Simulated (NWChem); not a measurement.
Two isomers of C$_{3}$H$_{5}$F, each optimised at PBE-D3(BJ)/def2-SVP with NWChem. 

A: C=C(C)F
B: C1CC1F

Which is lower in energy, by how much, and how do their other properties compare?

A is lower by 11.3 kcal/mol in electronic energy; with zero-point energies, B − A = 12.1 kcal/mol.
|  | A | B |
|---|---|---|
| highest occupied level (eV) | -5.89 | -6.52 |
| orbital gap (eV) | 5.48 | 7.44 |
| dipole (D) | 1.38 | 1.47 |
| highest harmonic frequency (cm⁻¹) | 3218 | 3171 |
| zero-point energy (kcal/mol) | 43.9 | 44.7 |
